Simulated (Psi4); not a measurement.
# PBE/def2-SVP (core potential) run of HfCl4 (hafnium tetrachloride)

Aim: the vertical singlet–triplet gap of HfCl4 (hafnium tetrachloride) at PBE/def2-SVP (core potential), from 2 runs. 

Program for the calculation: Psi4 1.11.

23 further runs of the same task are left out: 20 that didn't finish, 3 set aside as unsound or not needed. Runs told in other sessions of the task aren't counted.

## Step 1: Starting point

HfCl4: 5 atoms, total charge 0, spin state singlet. As SMILES, `[Cl][Hf]([Cl])([Cl])[Cl]`. The shape is that of a PBE0-D4/def2-TZVP optimisation.

Bond lengths: Cl1–Hf2 2.318 Å, Hf2–Cl3 2.318 Å, Hf2–Cl4 2.318 Å, Hf2–Cl5 2.318 Å. Angles: Cl1–Hf2–Cl3 109.5°, Cl1–Hf2–Cl4 109.5°, Cl1–Hf2–Cl5 109.5°, Cl3–Hf2–Cl4 109.5°, Cl3–Hf2–Cl5 109.5°, Cl4–Hf2–Cl5 109.5°.

## Step 2: A single-point energy at PBE/def2-SVP (core potential)

File run.py:

```python
import numpy as np
from ase.calculators.psi4 import Psi4
from ase import Atoms

mol = Atoms(['Cl', 'Hf', 'Cl', 'Cl', 'Cl'], positions=[
    [-0.049920, -0.218520, 2.307050],
    [0.000120, -0.000030, 0.000030],
    [1.506260, -1.521760, -0.888040],
    [-2.112190, -0.411630, -0.860750],
    [0.655730, 2.151940, -0.558290],
])
calc = Psi4(atoms=mol, method='pbe', basis='def2-SVP', memory='2200MB', num_threads=1, charge=0, multiplicity=1, label='psi4-calc')
calc.psi4.set_options({'puream': True, 'e_convergence': 1e-09, 'd_convergence': 1e-08, 'scf_type': 'pk', 'dft_radial_points': 99, 'dft_spherical_points': 590})
mol.calc = calc

print(f'energy: {mol.get_potential_energy():.6f} eV')
```

Run with:

```bash
$ python run.py
```

psi4-calc.dat (excerpt; [...] marks lines left out):

```text
[...]
    !!!  WARNING: ECP capability is in beta. Please check occupations closely.  !!!
[...]
  Running in c1 symmetry.
[...]
  Nuclear repulsion =  428.719924123806209
[...]
  Multiplicity = 1
[...]
  Nalpha       = 40
  Nbeta        = 40
[...]
    Number of basis functions: 104
[...]
   @RKS iter   1: -1887.74406667102039   -2.48100e-01   4.11869e-03 DIIS/ADIIS
[...]
   @RKS iter  11: -1887.83497212608177   -2.50111e-12   2.23852e-09 DIIS
[...]
    Orbital Energies [Eh]
    ---------------------
    Doubly Occupied:
       1A   -100.659557     2A   -100.659517     3A   -100.659513
       4A   -100.659509     5A     -9.195848     6A     -9.195821
       7A     -9.195816     8A     -9.195812     9A     -7.021016
      10A     -7.020997    11A     -7.020994    12A     -7.020987
      13A     -7.018464    14A     -7.018462    15A     -7.018445
      16A     -7.018443    17A     -7.018440    18A     -7.018425
      19A     -7.018423    20A     -7.018421    21A     -2.419150
      22A     -1.306927    23A     -1.306924    24A     -1.306922
      25A     -0.762742    26A     -0.750252    27A     -0.750244
      28A     -0.750239    29A     -0.378509    30A     -0.356555
      31A     -0.356549    32A     -0.356544    33A     -0.341601
      34A     -0.341601    35A     -0.322986    36A     -0.322983
[...]
  @RKS Final Energy: -1887.83497212608177
   => Energetics <=
    Nuclear Repulsion Energy =            428.7199241238062086
    One-Electron Energy =               -3475.4796542406515982
    Two-Electron Energy =                1277.1931268053772328
    DFT Exchange-Correlation Energy =    -118.2683688146137229
    Empirical Dispersion Energy =           0.0000000000000000
    VV10 Nonlocal Energy =                  0.0000000000000000
    Total Energy =                      -1887.8349721260817660
[...]
 Multipole Moments:
 ------------------------------------------------------------------------------------
     Multipole            Electronic (a.u.)      Nuclear  (a.u.)        Total (a.u.)
 ------------------------------------------------------------------------------------
 L = 1.  Multiply by 2.5417464519 to convert [e a0] to [Debye]
 Dipole X            :          0.0094190           -0.0093575            0.0000615
 Dipole Y            :         -0.0023486            0.0023394           -0.0000093
 Dipole Z            :          0.0023681           -0.0023394            0.0000287
 Magnitude           :                                                    0.0000685
[...]
```

Standard output:

```text
energy: -51370.606177 eV
```

Run time: 15 s. Hardware: 1 thread of Intel Xeon Platinum 8259CL at 2.50GHz (Skylake/Cascade Lake), shared host; peak memory 0.99 GiB.

## Step 3: The triplet

File run.py:

```python
import psi4

psi4.set_memory('2200 MB')
psi4.set_num_threads(1)
psi4.core.set_output_file('cl4hf.out', False)

mol = psi4.geometry("""
0 3
Cl    -0.049920    -0.218520     2.307050
Hf     0.000120    -0.000030     0.000030
Cl     1.506260    -1.521760    -0.888040
Cl    -2.112190    -0.411630    -0.860750
Cl     0.655730     2.151940    -0.558290
symmetry c1
no_reorient
no_com
""")

psi4.set_options({
    'basis': 'def2-SVP',
    'reference': 'uks',
    'puream': True,
    'e_convergence': 1e-09,
    'd_convergence': 1e-08,
    'scf_type': 'pk',
    'dft_radial_points': 99,
    'dft_spherical_points': 590,
    'maxiter': 100,
})

e_tot, wfn = psi4.energy('pbe', molecule=mol, return_wfn=True)
print(f'total energy {e_tot:.8f} hartree = {e_tot * 27.211386:.5f} eV')
```

Run with:

```bash
$ python run.py
```

cl4hf.out (excerpt; [...] marks lines left out):

```text
[...]
    !!!  WARNING: ECP capability is in beta. Please check occupations closely.  !!!
[...]
  Running in c1 symmetry.
[...]
  Nuclear repulsion =  428.719924123806152
[...]
  Multiplicity = 3
[...]
  Nalpha       = 41
  Nbeta        = 39
[...]
    Number of basis functions: 104
[...]
   @UKS iter   1: -1887.45585233822703    3.07506e-02   4.95719e-03 ADIIS/DIIS
[...]
   @UKS iter  24: -1887.63108508487767   -1.13687e-11   8.48115e-09 DIIS
[...]
   @S^2 Observed:                2.002101818E+00
[...]
  @UKS Final Energy: -1887.63108508487767
   => Energetics <=
    Nuclear Repulsion Energy =            428.7199241238061518
    One-Electron Energy =               -3475.8325749034174805
    Two-Electron Energy =                1277.8080800553775589
    DFT Exchange-Correlation Energy =    -118.3265143606441683
    Empirical Dispersion Energy =           0.0000000000000000
    VV10 Nonlocal Energy =                  0.0000000000000000
    Total Energy =                      -1887.6310850848776681
  UHF NO Occupations:
  HONO-2 :   39  A 1.9996525
  HONO-1 :   40  A 1.0000000
[...]
 Multipole Moments:
 ------------------------------------------------------------------------------------
     Multipole            Electronic (a.u.)      Nuclear  (a.u.)        Total (a.u.)
 ------------------------------------------------------------------------------------
 L = 1.  Multiply by 2.5417464519 to convert [e a0] to [Debye]
 Dipole X            :          0.0012359           -0.0011338            0.0001020
 Dipole Y            :         -0.0002612            0.0002835            0.0000222
 Dipole Z            :          0.0002395           -0.0002835           -0.0000439
 Magnitude           :                                                    0.0001133
[...]
```

The script printed:

```text
total energy -1887.63108508 hartree = -51365.05808 eV
```

Wall time 42 s (1 thread of Intel Xeon Platinum 8259CL at 2.50GHz (Skylake/Cascade Lake), shared host); peak memory 0.98 GiB.

## Step 4: What came out

At PBE/def2-SVP (core potential):

| quantity | value |
| --- | --- |
| singlet: total energy | -1887.83497 Eh |
| singlet: dipole moment | 0.00 D |
| singlet: HOMO energy | -8.29 eV |
| singlet: LUMO energy | -2.89 eV |
| singlet: HOMO–LUMO gap | 5.40 eV |
| triplet: total energy | -1887.63109 Eh |
| triplet: dipole moment | 0.00 D |
| triplet: HOMO energy (highest over α and β) | -2.31 eV |
| triplet: ⟨S²⟩ | 2.002 |
| vertical energy of the triplet above the singlet | 5.548 eV |

What this shows: At this shape the triplet lies 5.55 eV (535 kJ/mol) above the singlet.
